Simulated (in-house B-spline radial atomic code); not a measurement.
**Ds⁶²⁺: excited configurations in jj coupling**

How much energy does it take to promote electrons of Ds⁶²⁺ to other shells? Each configuration is solved by itself and compared with the reference.

Method: Dirac-Hartree-Fock, average of configuration, Fermi nucleus, basis-set limit. Code: in-house B-spline radial atomic code version 1.

### 1 What is computed

| Quantity | Value |
| --- | --- |
| element | darmstadtium (Z = 110) |
| charge | +62 |
| electrons | 48 |
| configuration | 1s2 2s2 2p6 3s2 3p6 3d10 4s2 4p6 4d10 4f-2 |
| Hamiltonian | Dirac-Coulomb |
| nucleus | Fermi, rms radius 6.052 fm |

In configurations, a minus sign after the shell means j = l − 1/2 and a plus sign j = l + 1/2; the count of electrons follows.

The configuration is taken from the isoelectronic series, and need not be the lowest at this charge.

Input settings:

```ini
Z = 110
electrons = 48.0
configuration = 1s2 2s2 2p6 3s2 3p6 3d10 4s2 4p6 4d10 4f-2
hamiltonian = dirac
method = hf
spin_polarised = False
nucleus = fermi
rms_radius = 6.0522139476378785
mass_number = 282
atomic_mass = 282.166174
speed_of_light = 137.035999084
```

This reference run was done before. Its total energy is -42062.143836 hartree, and its levels are (the highest eight at most):

```
orbital  occupation  energy (eV)  <r> (bohr)
  3d3/2           4     -9694.81      0.1057
  3d5/2           6     -9265.43      0.1117
  4s1/2           2     -5912.69      0.2264
  4p1/2           2     -5682.09      0.2212
  4p3/2           4     -4899.22      0.2552
  4d3/2           4     -4549.44      0.2434
  4d5/2           6     -4403.98      0.2526
  4f5/2           2     -4015.50      0.2260
```

### 2 Configuration 1s2 2s2 2p6 3s2 3p6 3d10 4s2 4p6 4d-3 4d+6 4f-1 4f+2

The settings differ from step 1 so:

```diff
@@ -2,3 +2,3 @@
 electrons = 48.0
-configuration = 1s2 2s2 2p6 3s2 3p6 3d10 4s2 4p6 4d10 4f-2
+configuration = 1s2 2s2 2p6 3s2 3p6 3d10 4s2 4p6 4d-3 4d+6 4f-1 4f+2
 hamiltonian = dirac
```

Results of the run (chosen fields of its result record, rounded):

```text
{
  "status": "converged",
  "iterations": 8,
  "energy [hartree]": {"total": -42039.2687068, "kinetic": 59796.9106821, "nuclear": -109498.765083, "coulomb": 8165.02078395, "exact_exchange": -502.435090271},
  "breit [hartree]": {"gaunt": 80.01805, "retardation": -8.014998, "frequency_dependence": -2.355475},
  "qed [hartree]": {"self_energy": 78.45301, "uehling": -27.01235, "wichmann_kroll": 1.68965},
  "recoil [hartree]": 0.04225814,
  "total_with_corrections [hartree]": -41916.4485632,
  "orbitals [hartree, bohr; first row names the columns]": [
    ["name", "occ", "eps", "<r>"],
    ["1s1/2", 2.0, -6860.2701, 0.010167],
    ["2s1/2", 2.0, -1490.0013, 0.041693],
    ["2p1/2", 2.0, -1451.3037, 0.032574],
    ["2p3/2", 4.0, -1091.3148, 0.04555],
    ["3s1/2", 2.0, -490.15338, 0.10952],
    ["3p1/2", 2.0, -472.08008, 0.10147],
    ["3p3/2", 4.0, -383.34899, 0.12373],
    ["3d3/2", 4.0, -355.99598, 0.10569],
    ["3d5/2", 6.0, -340.66415, 0.11168],
    ["4s1/2", 2.0, -217.13277, 0.22642],
    ["4p1/2", 2.0, -208.30517, 0.22125],
    ["4p3/2", 4.0, -180.02108, 0.25527],
    ["4d3/2", 3.0, -166.90141, 0.24353],
    ["4d5/2", 6.0, -161.99283, 0.25247],
    ["4f5/2", 1.0, -147.19292, 0.22612],
    ["4f7/2", 2.0, -145.81375, 0.23017]
  ],
  "sum_r [bohr^k]": {"-1": 996.1812, "1": 7.209084, "2": 1.623908},
  "energy_minus_base [hartree]": 22.8751295,
  "energy_minus_base_with_corrections [hartree]": 22.6618395
}
```

Run time: 0.83 s. Hardware: 1 thread, shared host.

energy_minus_base is the energy less that of the reference run.

### 3 1s2 2s2 2p6 3s2 3p6 3d10 4s2 4p6 4d-3 4d+6 4f-2 6f+1

The settings differ from step 2 so:

```diff
@@ -2,3 +2,3 @@
 electrons = 48.0
-configuration = 1s2 2s2 2p6 3s2 3p6 3d10 4s2 4p6 4d-3 4d+6 4f-1 4f+2
+configuration = 1s2 2s2 2p6 3s2 3p6 3d10 4s2 4p6 4d-3 4d+6 4f-2 6f+1
 hamiltonian = dirac
```

Results of the run:

```text
{
  "status": "converged",
  "iterations": 8,
  "energy [hartree]": {"total": -41955.2607566, "kinetic": 59720.4823407, "nuclear": -109235.989641, "coulomb": 8060.03585158, "exact_exchange": -499.789308358},
  "breit [hartree]": {"gaunt": 80.02534, "retardation": -8.005076, "frequency_dependence": -2.355825},
  "qed [hartree]": {"self_energy": 78.4575, "uehling": -27.01504, "wichmann_kroll": 1.689818},
  "recoil [hartree]": 0.04228157,
  "total_with_corrections [hartree]": -41832.4217591,
  "orbitals [hartree, bohr; first row names the columns]": [
    ["name", "occ", "eps", "<r>"],
    ["1s1/2", 2.0, -6862.6877, 0.010167],
    ["2s1/2", 2.0, -1492.4794, 0.041694],
    ["2p1/2", 2.0, -1453.7683, 0.032575],
    ["2p3/2", 4.0, -1093.7964, 0.045551],
    ["3s1/2", 2.0, -492.62459, 0.10949],
    ["3p1/2", 2.0, -474.64838, 0.10146],
    ["3p3/2", 4.0, -385.69906, 0.12365],
    ["3d3/2", 4.0, -358.63779, 0.1057],
    ["3d5/2", 6.0, -342.95659, 0.11155],
    ["4s1/2", 2.0, -219.03404, 0.22589],
    ["4p1/2", 2.0, -210.36789, 0.22065],
    ["4p3/2", 4.0, -181.68677, 0.25447],
    ["4d3/2", 3.0, -168.90359, 0.24242],
    ["4d5/2", 6.0, -163.55495, 0.25157],
    ["4f5/2", 2.0, -149.25282, 0.22488],
    ["6f7/2", 1.0, -60.227669, 0.68941]
  ],
  "sum_r [bohr^k]": {"-1": 993.7924, "1": 7.646489, "2": 2.091899},
  "energy_minus_base [hartree]": 106.88308,
  "energy_minus_base_with_corrections [hartree]": 106.688644
}
```

Run time: 0.91 s. Hardware: 1 thread, shared host.

### 4 Configuration 1s2 2s2 2p6 3s2 3p6 3d10 4s2 4p6 4d-3 4d+6 4f-2 6p-1

The settings differ from step 3 so:

```diff
@@ -2,3 +2,3 @@
 electrons = 48.0
-configuration = 1s2 2s2 2p6 3s2 3p6 3d10 4s2 4p6 4d-3 4d+6 4f-2 6f+1
+configuration = 1s2 2s2 2p6 3s2 3p6 3d10 4s2 4p6 4d-3 4d+6 4f-2 6p-1
 hamiltonian = dirac
```

Results of the run:

```text
{
  "status": "converged",
  "iterations": 8,
  "energy [hartree]": {"total": -41969.7963464, "kinetic": 59758.8938481, "nuclear": -109296.568074, "coulomb": 8067.82705606, "exact_exchange": -499.949176913},
  "breit [hartree]": {"gaunt": 80.13338, "retardation": -8.013906, "frequency_dependence": -2.351701},
  "qed [hartree]": {"self_energy": 78.47892, "uehling": -27.02432, "wichmann_kroll": 1.69052},
  "recoil [hartree]": 0.04224145,
  "total_with_corrections [hartree]": -41846.8412185,
  "orbitals [hartree, bohr; first row names the columns]": [
    ["name", "occ", "eps", "<r>"],
    ["1s1/2", 2.0, -6862.251, 0.010168],
    ["2s1/2", 2.0, -1492.234, 0.041696],
    ["2p1/2", 2.0, -1453.5177, 0.032576],
    ["2p3/2", 4.0, -1093.564, 0.045554],
    ["3s1/2", 2.0, -492.48528, 0.10949],
    ["3p1/2", 2.0, -474.53173, 0.10146],
    ["3p3/2", 4.0, -385.55708, 0.12365],
    ["3d3/2", 4.0, -358.50892, 0.10571],
    ["3d5/2", 6.0, -342.80648, 0.11156],
    ["4s1/2", 2.0, -218.91116, 0.22589],
    ["4p1/2", 2.0, -210.27169, 0.2206],
    ["4p3/2", 4.0, -181.55729, 0.25448],
    ["4d3/2", 3.0, -168.78506, 0.24243],
    ["4d5/2", 6.0, -163.4221, 0.25157],
    ["4f5/2", 2.0, -149.13708, 0.22488],
    ["6p1/2", 1.0, -74.763396, 0.61982]
  ],
  "sum_r [bohr^k]": {"-1": 994.3433, "1": 7.576952, "2": 1.982717},
  "energy_minus_base [hartree]": 92.3474899,
  "energy_minus_base_with_corrections [hartree]": 92.2691842
}
```

Run time: 0.81 s. Hardware: 1 thread, shared host.

### 5 Configuration 1s2 2s2 2p6 3s2 3p6 3d10 4s2 4p6 4d10 4f-1 5s1

The settings differ from step 4 so:

```diff
@@ -2,3 +2,3 @@
 electrons = 48.0
-configuration = 1s2 2s2 2p6 3s2 3p6 3d10 4s2 4p6 4d-3 4d+6 4f-2 6p-1
+configuration = 1s2 2s2 2p6 3s2 3p6 3d10 4s2 4p6 4d10 4f-1 5s1
 hamiltonian = dirac
```

Results of the run:

```text
{
  "status": "converged",
  "iterations": 8,
  "energy [hartree]": {"total": -42034.626516, "kinetic": 59857.8842322, "nuclear": -109497.232511, "coulomb": 8109.22480685, "exact_exchange": -504.5030441},
  "breit [hartree]": {"gaunt": 80.32743, "retardation": -8.04043, "frequency_dependence": -2.352672},
  "qed [hartree]": {"self_energy": 78.62034, "uehling": -27.07415, "wichmann_kroll": 1.693152},
  "recoil [hartree]": 0.04240229,
  "total_with_corrections [hartree]": -41911.4104512,
  "orbitals [hartree, bohr; first row names the columns]": [
    ["name", "occ", "eps", "<r>"],
    ["1s1/2", 2.0, -6860.7827, 0.010168],
    ["2s1/2", 2.0, -1491.0369, 0.041701],
    ["2p1/2", 2.0, -1452.2203, 0.032584],
    ["2p3/2", 4.0, -1092.3513, 0.045565],
    ["3s1/2", 2.0, -491.81328, 0.10951],
    ["3p1/2", 2.0, -473.73273, 0.10149],
    ["3p3/2", 4.0, -384.89135, 0.12369],
    ["3d3/2", 4.0, -357.73992, 0.10559],
    ["3d5/2", 6.0, -342.0987, 0.11162],
    ["4s1/2", 2.0, -218.43603, 0.22587],
    ["4p1/2", 2.0, -209.85025, 0.22072],
    ["4p3/2", 4.0, -180.998, 0.25464],
    ["4d3/2", 4.0, -168.03433, 0.24276],
    ["4d5/2", 6.0, -162.81272, 0.25172],
    ["4f5/2", 1.0, -148.66133, 0.22501],
    ["5s1/2", 1.0, -119.97113, 0.39689]
  ],
  "sum_r [bohr^k]": {"-1": 996.1691, "1": 7.375009, "2": 1.74108},
  "energy_minus_base [hartree]": 27.5173204,
  "energy_minus_base_with_corrections [hartree]": 27.6999515
}
```

Wall time 0.97 s (1 thread, shared host).

### 6 Run with 1s2 2s2 2p6 3s2 3p6 3d10 4s2 4p6 4d10 4f+1 6f-1

The settings differ from step 5 so:

```diff
@@ -2,3 +2,3 @@
 electrons = 48.0
-configuration = 1s2 2s2 2p6 3s2 3p6 3d10 4s2 4p6 4d10 4f-1 5s1
+configuration = 1s2 2s2 2p6 3s2 3p6 3d10 4s2 4p6 4d10 4f+1 6f-1
 hamiltonian = dirac
```

Results of the run:

```text
{
  "status": "converged",
  "iterations": 8,
  "energy [hartree]": {"total": -41973.6962726, "kinetic": 59747.5222815, "nuclear": -109276.809859, "coulomb": 8059.00628498, "exact_exchange": -503.414979952},
  "breit [hartree]": {"gaunt": 80.14378, "retardation": -8.022305, "frequency_dependence": -2.356542},
  "qed [hartree]": {"self_energy": 78.46411, "uehling": -27.01376, "wichmann_kroll": 1.689744},
  "recoil [hartree]": 0.0423298,
  "total_with_corrections [hartree]": -41850.7489133,
  "orbitals [hartree, bohr; first row names the columns]": [
    ["name", "occ", "eps", "<r>"],
    ["1s1/2", 2.0, -6862.3078, 0.010167],
    ["2s1/2", 2.0, -1492.2888, 0.0417],
    ["2p1/2", 2.0, -1453.5597, 0.032581],
    ["2p3/2", 4.0, -1093.6192, 0.045561],
    ["3s1/2", 2.0, -492.85461, 0.1095],
    ["3p1/2", 2.0, -474.77196, 0.10145],
    ["3p3/2", 4.0, -385.99167, 0.12367],
    ["3d3/2", 4.0, -358.70488, 0.10551],
    ["3d5/2", 6.0, -343.2773, 0.11162],
    ["4s1/2", 2.0, -219.26434, 0.2258],
    ["4p1/2", 2.0, -210.64637, 0.22061],
    ["4p3/2", 4.0, -181.88147, 0.25429],
    ["4d3/2", 4.0, -168.74788, 0.2426],
    ["4d5/2", 6.0, -163.78477, 0.25131],
    ["4f7/2", 1.0, -147.93775, 0.22865],
    ["6f5/2", 1.0, -60.627493, 0.68405]
  ],
  "sum_r [bohr^k]": {"-1": 994.1634, "1": 7.660426, "2": 2.094681},
  "energy_minus_base [hartree]": 88.4475638,
  "energy_minus_base_with_corrections [hartree]": 88.3614894
}
```

Run time: 0.82 s. Hardware: 1 thread, shared host.

### 7 Run with 1s2 2s2 2p6 3s2 3p6 3d10 4s2 4p6 4d10 4f+2

The settings differ from step 6 so:

```diff
@@ -2,3 +2,3 @@
 electrons = 48.0
-configuration = 1s2 2s2 2p6 3s2 3p6 3d10 4s2 4p6 4d10 4f+1 6f-1
+configuration = 1s2 2s2 2p6 3s2 3p6 3d10 4s2 4p6 4d10 4f+2
 hamiltonian = dirac
```

Results of the run:

```text
{
  "status": "converged",
  "iterations": 8,
  "energy [hartree]": {"total": -42058.9838811, "kinetic": 59827.3355216, "nuclear": -109546.193562, "coulomb": 8166.64113142, "exact_exchange": -506.766972193},
  "breit [hartree]": {"gaunt": 80.17066, "retardation": -8.032083, "frequency_dependence": -2.355476},
  "qed [hartree]": {"self_energy": 78.45517, "uehling": -27.01091, "wichmann_kroll": 1.689565},
  "recoil [hartree]": 0.04230542,
  "total_with_corrections [hartree]": -41936.0246598,
  "orbitals [hartree, bohr; first row names the columns]": [
    ["name", "occ", "eps", "<r>"],
    ["1s1/2", 2.0, -6859.8284, 0.010167],
    ["2s1/2", 2.0, -1489.7432, 0.041699],
    ["2p1/2", 2.0, -1451.03, 0.03258],
    ["2p3/2", 4.0, -1091.0678, 0.04556],
    ["3s1/2", 2.0, -490.32403, 0.10953],
    ["3p1/2", 2.0, -472.19824, 0.10148],
    ["3p3/2", 4.0, -383.54697, 0.12375],
    ["3d3/2", 4.0, -356.12378, 0.10556],
    ["3d5/2", 6.0, -340.83969, 0.11172],
    ["4s1/2", 2.0, -217.3424, 0.22635],
    ["4p1/2", 2.0, -208.66214, 0.22121],
    ["4p3/2", 4.0, -180.16514, 0.25514],
    ["4d3/2", 4.0, -166.89291, 0.24361],
    ["4d5/2", 6.0, -162.10499, 0.25233],
    ["4f7/2", 2.0, -145.9991, 0.22991]
  ],
  "sum_r [bohr^k]": {"-1": 996.6123, "1": 7.22463, "2": 1.633024},
  "energy_minus_base [hartree]": 3.15995522,
  "energy_minus_base_with_corrections [hartree]": 3.08574288
}
```

Wall time 0.59 s (1 thread, shared host).

### 8 Configuration 1s2 2s2 2p6 3s2 3p6 3d10 4s2 4p6 4d10 4f-1 4f+1

The settings differ from step 7 so:

```diff
@@ -2,3 +2,3 @@
 electrons = 48.0
-configuration = 1s2 2s2 2p6 3s2 3p6 3d10 4s2 4p6 4d10 4f+2
+configuration = 1s2 2s2 2p6 3s2 3p6 3d10 4s2 4p6 4d10 4f-1 4f+1
 hamiltonian = dirac
```

Results of the run:

```text
{
  "status": "converged",
  "iterations": 8,
  "energy [hartree]": {"total": -42060.503835, "kinetic": 59831.7842181, "nuclear": -109554.666879, "coulomb": 8168.53660755, "exact_exchange": -506.157782146},
  "breit [hartree]": {"gaunt": 80.20662, "retardation": -8.032152, "frequency_dependence": -2.354525},
  "qed [hartree]": {"self_energy": 78.44961, "uehling": -27.01071, "wichmann_kroll": 1.689552},
  "recoil [hartree]": 0.04230153,
  "total_with_corrections [hartree]": -41937.5131314,
  "orbitals [hartree, bohr; first row names the columns]": [
    ["name", "occ", "eps", "<r>"],
    ["1s1/2", 2.0, -6859.7492, 0.010167],
    ["2s1/2", 2.0, -1489.6609, 0.041699],
    ["2p1/2", 2.0, -1450.9503, 0.03258],
    ["2p3/2", 4.0, -1090.9824, 0.04556],
    ["3s1/2", 2.0, -490.25759, 0.10954],
    ["3p1/2", 2.0, -472.19811, 0.1015],
    ["3p3/2", 4.0, -383.4388, 0.12375],
    ["3d3/2", 4.0, -356.20147, 0.10561],
    ["3d5/2", 6.0, -340.66975, 0.11169],
    ["4s1/2", 2.0, -217.31529, 0.22637],
    ["4p1/2", 2.0, -208.73808, 0.2212],
    ["4p3/2", 4.0, -180.10437, 0.25519],
    ["4d3/2", 4.0, -167.0414, 0.24353],
    ["4d5/2", 6.0, -161.97458, 0.25244],
    ["4f5/2", 1.0, -147.52495, 0.226],
    ["4f7/2", 1.0, -145.9213, 0.22998]
  ],
  "sum_r [bohr^k]": {"-1": 996.6893, "1": 7.221469, "2": 1.631533},
  "energy_minus_base [hartree]": 1.64000132,
  "energy_minus_base_with_corrections [hartree]": 1.59727137
}
```

Wall time 0.69 s (1 thread, shared host).

### 9 All configurations in order

| net move | configuration | energy above the reference (eV) | with Breit, QED, recoil (eV) | largest <r> (bohr) |
| --- | --- | --- | --- | --- |
| 4f5/2 → 4f7/2 | 1s2 2s2 2p6 3s2 3p6 3d10 4s2 4p6 4d10 4f-1 4f+1 | 44.627 | 43.464 | 0.255 |
| 2×4f5/2 → 2×4f7/2 | 1s2 2s2 2p6 3s2 3p6 3d10 4s2 4p6 4d10 4f+2 | 85.987 | 83.967 | 0.255 |
| 4d3/2, 4f5/2 → 2×4f7/2 | 1s2 2s2 2p6 3s2 3p6 3d10 4s2 4p6 4d-3 4d+6 4f-1 4f+2 | 622.46 | 616.66 | 0.255 |
| 4f5/2 → 5s | 1s2 2s2 2p6 3s2 3p6 3d10 4s2 4p6 4d10 4f-1 5s1 | 748.78 | 753.75 | 0.397 |
| 2×4f5/2 → 4f7/2, 6f5/2 | 1s2 2s2 2p6 3s2 3p6 3d10 4s2 4p6 4d10 4f+1 6f-1 | 2406.78 | 2404.44 | 0.684 |
| 4d3/2 → 6p1/2 | 1s2 2s2 2p6 3s2 3p6 3d10 4s2 4p6 4d-3 4d+6 4f-2 6p-1 | 2512.90 | 2510.77 | 0.620 |
| 4d3/2 → 6f7/2 | 1s2 2s2 2p6 3s2 3p6 3d10 4s2 4p6 4d-3 4d+6 4f-2 6f+1 | 2908.44 | 2903.15 | 0.689 |

What this shows: The energies run from 44.627 eV (4f5/2 → 4f7/2) to 2908.44 eV (4d3/2 → 6f7/2). These are averages over configurations, without correlation, not spectroscopic levels.
